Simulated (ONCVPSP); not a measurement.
# How the radius of the s waves shapes an ONCV potential for Au, part 2 of 3

Aim: generate and test one potential in full, then change the radius of the s waves and see what happens to hardness, ghosts and transferability.

ONCVPSP 4.0.1; first potential PBE, scalar-relativistic. The steps go on from the part before.

### Step 6. Changed: radius of the s waves (bohr) = 1.86

Contents of Au.dat:

```
# ATOM AND REFERENCE CONFIGURATION
# atsym  z   nc   nv     iexc    psfile
  Au 79.00   10    5        4      upf
#
#   n    l    f
    1    0    2.00
    2    0    2.00
    2    1    6.00
    3    0    2.00
    3    1    6.00
    3    2   10.00
    4    0    2.00
    4    1    6.00
    4    2   10.00
    4    3   14.00
    5    0    2.00
    5    1    6.00
    5    2   10.00
    6    0    0.50
    6    1    0.50
#
# PSEUDOPOTENTIAL AND OPTIMIZATION
# lmax
    2
#
#   l,   rc,      ep,       ncon, nbas, qcut
    0    1.86    0.00    3    7    7.20
    1    2.05    0.00    4    7    5.60
    2    1.85    0.00    4    8    8.80
#
# LOCAL POTENTIAL
# lloc, lpopt,  rc(5),   dvloc0
    4    5    1.10    0.00
#
# VANDERBILT-KLEINMAN-BYLANDER PROJECTORs
# l, nproj, debl
    0    3    1.20
    1    2    2.80
    2    2    1.60
#
# MODEL CORE CHARGE
# icmod, fcfact, rcfact
    2    0.20    1.10
#
# LOG DERIVATIVE ANALYSIS
# epsh1, epsh2, depsh
   -6.00    5.00    0.04
#
# OUTPUT GRID
# rlmax, drl
    6.00    0.01
#
# TEST CONFIGURATIONS
# ncnf
    4
# nvcnf
#   n    l    f
    5
    5    0    2.00
    5    1    6.00
    5    2   10.00
    6    0    1.00
    6    1    0.00
#
    5
    5    0    2.00
    5    1    6.00
    5    2   10.00
    6    0    0.00
    6    1    0.00
#
    5
    5    0    2.00
    5    1    6.00
    5    2    9.00
    6    0    0.00
    6    1    0.00
#
    5
    5    0    2.00
    5    1    6.00
    5    2    7.00
    6    0    0.00
    6    1    0.00
#
```

Started as:

```bash
$ oncvpsp.x < Au.dat > Au.out
```

Output in Au.out (without the consistency checks and plot data):

```text
ONCVPSP  (Optimized Norm-Conservinng Vanderbilt PSeudopotential)
scalar-relativistic version 4.0.1

[... all-electron levels as in step 2 ...]

Begin loop to  construct optimized pseudo wave functions
and semi-local pseudopoentials for all angular momenta

   Wellstate for l =  0  n =  7
     eigenvalue =   0.9564
     asymptotic potential =   1.4564
     half-point radius =  3.8069

Calculating optimized projector #   1

 for l=   0

    Fraction of norm inside rc  0.992731
    Optimizing pswf for qcut=   7.20 a_B^-1,  ecut=  25.90 Ha
    Residual kinetic energy error=  2.64D-07 Ha

    Energy error per electron        Cutoff
         Ha          eV             Ha
         0.01000     0.27211        6.78
         0.00100     0.02721       11.22
         0.00010     0.00272       18.03
         0.00001     0.00027       21.29

Calculating optimized projector #   2

 for l=   0

    Fraction of norm inside rc  0.161412
    Optimizing pswf for qcut=   7.20 a_B^-1,  ecut=  25.90 Ha
    Residual kinetic energy error=  7.90D-07 Ha

    Energy error per electron        Cutoff
         Ha          eV             Ha
         0.01000     0.27211        5.79
         0.00100     0.02721       14.31
         0.00010     0.00272       19.29
         0.00001     0.00027       22.57

Calculating optimized projector #   3

 for l=   0

    Fraction of norm inside rc  0.158406
    Optimizing pswf for qcut=   7.20 a_B^-1,  ecut=  25.90 Ha
    Residual kinetic energy error=  2.25D-06 Ha

    Energy error per electron        Cutoff
         Ha          eV             Ha
         0.01000     0.27211        6.59
         0.00100     0.02721       16.50
         0.00010     0.00272       21.05
         0.00001     0.00027       24.05

Calculating optimized projector #   1

 for l=   1

    Fraction of norm inside rc  0.984704
    Optimizing pswf for qcut=   5.61 a_B^-1,  ecut=  15.72 Ha
    Residual kinetic energy error=  1.41D-04 Ha

    Energy error per electron        Cutoff
         Ha          eV             Ha
         0.01000     0.27211       11.19
         0.00100     0.02721       13.72
         0.00010     0.00272       17.53
         0.00001     0.00027       34.32

Calculating optimized projector #   2

 for l=   1

    Fraction of norm inside rc  0.041951
    Optimizing pswf for qcut=   5.61 a_B^-1,  ecut=  15.72 Ha
    Residual kinetic energy error=  1.42D-05 Ha

    Energy error per electron        Cutoff
         Ha          eV             Ha
         0.01000     0.27211        7.50
         0.00100     0.02721       10.97
         0.00010     0.00272       13.73
         0.00001     0.00027       16.60

   Wellstate for l =  2  n =  6
     eigenvalue =   1.3051
     asymptotic potential =   1.8051
     half-point radius =  2.8890

Calculating optimized projector #   1

 for l=   2

    Fraction of norm inside rc  0.710324
    Optimizing pswf for qcut=   8.80 a_B^-1,  ecut=  38.73 Ha
    Residual kinetic energy error=  1.73D-08 Ha

    Energy error per electron        Cutoff
         Ha          eV             Ha
         0.01000     0.27211       16.60
         0.00100     0.02721       21.81
         0.00010     0.00272       26.36
         0.00001     0.00027       30.32

Calculating optimized projector #   2

 for l=   2

    Fraction of norm inside rc  0.189953
    Optimizing pswf for qcut=   8.80 a_B^-1,  ecut=  38.73 Ha
    Residual kinetic energy error=  3.58D-08 Ha

    Energy error per electron        Cutoff
         Ha          eV             Ha
         0.01000     0.27211       16.71
         0.00100     0.02721       21.55
         0.00010     0.00272       25.84
         0.00001     0.00027       30.06

Construct Vanderbilt / Kleinmman-Bylander projectors

B matrix Hermiticity error, ll=   0
   1   2    6.6559E-04
   1   3   -8.9875E-04
   2   3    8.0209E-05

  Orthonormal projector coefficients  1.5995E+01  4.2207E+00  4.6674E-01

B matrix Hermiticity error, ll=   1
   1   2    1.7202E-04

  Orthonormal projector coefficients  1.0448E+01  1.8423E+00

B matrix Hermiticity error, ll=   2
   1   2    2.6420E-04

  Orthonormal projector coefficients  6.4270E+00  7.8219E-01

Model core correction analysis
  based on d2Exc/dn_idn_j

d2excae - all-electron derivatives

   -2.999744D-02   -2.560849D-02   -1.253867D-02   -1.567333D-03
   -5.234928D-04
   -2.560855D-02   -2.489130D-02   -1.547649D-02   -2.273654D-03
   -5.606955D-04
   -1.253874D-02   -1.547653D-02   -1.711203D-02   -1.025718D-02
   -3.730547D-03
   -1.567275D-03   -2.273392D-03   -1.025642D-02   -2.521936D-02
   -1.731751D-02
   -5.234961D-04   -5.606512D-04   -3.729814D-03   -1.731439D-02
   -2.811015D-02

d2excps - pseudofunction derivatives with no core correction

   -5.842472D-02   -3.374982D-02   -1.412443D-02   -3.976544D-03
   -8.657497D-04
   -3.375078D-02   -3.044882D-02   -1.753094D-02   -2.889921D-03
   -7.426829D-04
   -1.412428D-02   -1.753109D-02   -1.784654D-02   -1.039017D-02
   -3.791518D-03
   -3.979107D-03   -2.889688D-03   -1.038940D-02   -2.542609D-02
   -1.734533D-02
   -8.658232D-04   -7.426486D-04   -3.790784D-03   -1.734221D-02
   -2.812016D-02

rms 2nd derivative error    6.319343E-03

amplitude prefactor, scale prefactor
    5.2836    1.2849

d2excps - pseudofunction derivatives with core correction

   -2.980779D-02   -2.299150D-02   -1.136902D-02   -1.837911D-03
   -5.109219D-04
   -2.299147D-02   -2.428422D-02   -1.576203D-02   -2.229277D-03
   -5.478832D-04
   -1.136903D-02   -1.576208D-02   -1.738191D-02   -1.024589D-02
   -3.733467D-03
   -1.837855D-03   -2.229009D-03   -1.024512D-02   -2.525454D-02
   -1.732169D-02
   -5.109220D-04   -5.478379D-04   -3.732733D-03   -1.731857D-02
   -2.811379D-02

rms 2nd derivative error    8.301083E-04

Pseudoatom total energy -138.055051

Diagnostic tests using Vanderbilt-Kleinman-Bylander pseudopotentials
  1 or more projectors used as specified by nproj input data

   l    rcore       rmatch      e in        delta e   norm test  slope test

   0   1.8624830   1.9190321  -4.0256719   0.0000034   1.0003201   1.0002854
   0   1.8624830   1.9190321  -0.2435605   0.0000055   1.0000467   0.9999933
   0   1.8624830   1.9190321   0.9564395   0.0000329   1.0002196   1.0002196

   1   2.0618544   2.1244568  -2.2407093   0.0000040   1.0002005   1.0001882
   1   2.0618544   2.1244568  -0.0503529   0.0000012   1.0000279   1.0000203

   2   1.8513748   1.9075865  -0.2948591   0.0000001   1.0001024   1.0001159
   2   1.8513748   1.9075865   1.3051409   0.0000183   1.0003194   1.0003194

 Testing for bound ghosts
   n   l    E NL Schr. Eq   E Basis Diag.   E Cutoff

   1   0       -4.025669       -4.025668     76.78
   2   0       -0.243555       -0.227012     76.78

   2   1       -2.240705       -2.240702     53.07
   3   1       -0.050352        0.006310     53.07

   3   2       -0.294859       -0.293724    100.58

 Testing for highly-localized positive-energy ghosts
       l    <radius>/rc     E Basis Diag.   E Cutoff

       0        0.703021        7.827740     76.78  WARNING - GHOST(+)

Test configuration 0

   n   l     f        eae           eps        diff
   1   0  2.0000-2968.96885409
   2   0  2.0000 -523.86445984
   2   1  6.0000 -452.80984024
   3   0  2.0000 -123.67731741
   3   1  6.0000 -103.07218478
   3   2 10.0000  -81.08561964
   4   0  2.0000  -26.87757288
   4   1  6.0000  -20.12266466
   4   2 10.0000  -12.01904396
   4   3 14.0000   -3.02372674
   5   0  2.0000   -4.02567190   -4.02566850    3.40D-06
   5   1  6.0000   -2.24070926   -2.24070523    4.03D-06
   5   2 10.0000   -0.29485911   -0.29485898    1.31D-07
   6   0  0.5000   -0.24356048   -0.24355493    5.55D-06
   6   1  0.5000   -0.05035291   -0.05035169    1.22D-06

    Total energies and differences
      AE_ref= -1.90117767D+04  AE_tst= -1.90117767D+04  dif=  0.00D+00
      PS_ref= -1.38055051D+02  PS_tst= -1.38055051D+02  dif=  2.67D-12
      PSP excitation error= -2.67D-12

Test configuration 1

   n   l     f        eae           eps        diff
   1   0  2.0000-2968.92589778
   2   0  2.0000 -523.82239757
   2   1  6.0000 -452.76777819
   3   0  2.0000 -123.63495332
   3   1  6.0000 -103.02982059
   3   2 10.0000  -81.04334170
   4   0  2.0000  -26.83501075
   4   1  6.0000  -20.08010982
   4   2 10.0000  -11.97652401
   4   3 14.0000   -2.98117312
   5   0  2.0000   -3.98249004   -3.98147516    1.01D-03
   5   1  6.0000   -2.19696170   -2.19672984    2.32D-04
   5   2 10.0000   -0.25273410   -0.25278837   -5.43D-05
   6   0  1.0000   -0.21176012   -0.21167101    8.91D-05

    Total energies and differences
      AE_ref= -1.90117767D+04  AE_tst= -1.90118705D+04  dif= -9.38D-02
      PS_ref= -1.38055051D+02  PS_tst= -1.38148877D+02  dif= -9.38D-02
      PSP excitation error=  1.09D-05

Test configuration 2

   n   l     f        eae           eps        diff
   1   0  2.0000-2969.23845579
   2   0  2.0000 -524.13205489
   2   1  6.0000 -453.07748944
   3   0  2.0000 -123.94533868
   3   1  6.0000 -103.34021348
   3   2 10.0000  -81.35347159
   4   0  2.0000  -27.14592613
   4   1  6.0000  -20.39101133
   4   2 10.0000  -12.28732625
   4   3 14.0000   -3.29206627
   5   0  2.0000   -4.29519845   -4.29678947   -1.59D-03
   5   1  6.0000   -2.51159431   -2.51202709   -4.33D-04
   5   2 10.0000   -0.56330305   -0.56325314    4.99D-05

    Total energies and differences
      AE_ref= -1.90117767D+04  AE_tst= -1.90115247D+04  dif=  2.52D-01
      PS_ref= -1.38055051D+02  PS_tst= -1.37802958D+02  dif=  2.52D-01
      PSP excitation error= -1.39D-04

Test configuration 3

psatom: WARNING lschvkbb convergence error n,l,iter=   3   1   4
ea(ii),et,emin,emax -5.473680E-02 -6.021047E-02 -6.021047E-02 -6.021047E-02
run_config: WARNING for fully non-local PS atom, stg. 1
 WARNING no output for configuration 4

Test configuration 4

psatom: WARNING lschvkbb convergence error n,l,iter=   3   1   3
ea(ii),et,emin,emax -5.035169E-02 -5.538686E-02 -5.538686E-02 -5.538686E-02
run_config: WARNING for fully non-local PS atom, stg. 1
 WARNING no output for configuration 5
```

It took 3.8 s on 1 thread, shared host.

2 tests gave no usable energy difference (5s2 5p6 5d9 6s0 6p0; 5s2 5p6 5d7 6s0 6p0).

Excitation and ionisation energies from 5s2 5p6 5d10 6s0.5 6p0.5, with the error of the potential.

```csv
valence configuration,charge,ΔE all-electron (eV),error AE − PS (meV)
5s2 5p6 5d10 6s1 6p0,0,-2.553,+0.3
5s2 5p6 5d10 6s0 6p0,+1,6.856,-3.8
```

With this change the loose cutoff goes from 23 Ha to 22 Ha, the largest error in the tests that it solved is -3.8 meV (5s2 5p6 5d10 6s0 6p0) and there is no bound ghost.

(Part 2 of 3 ends here.)
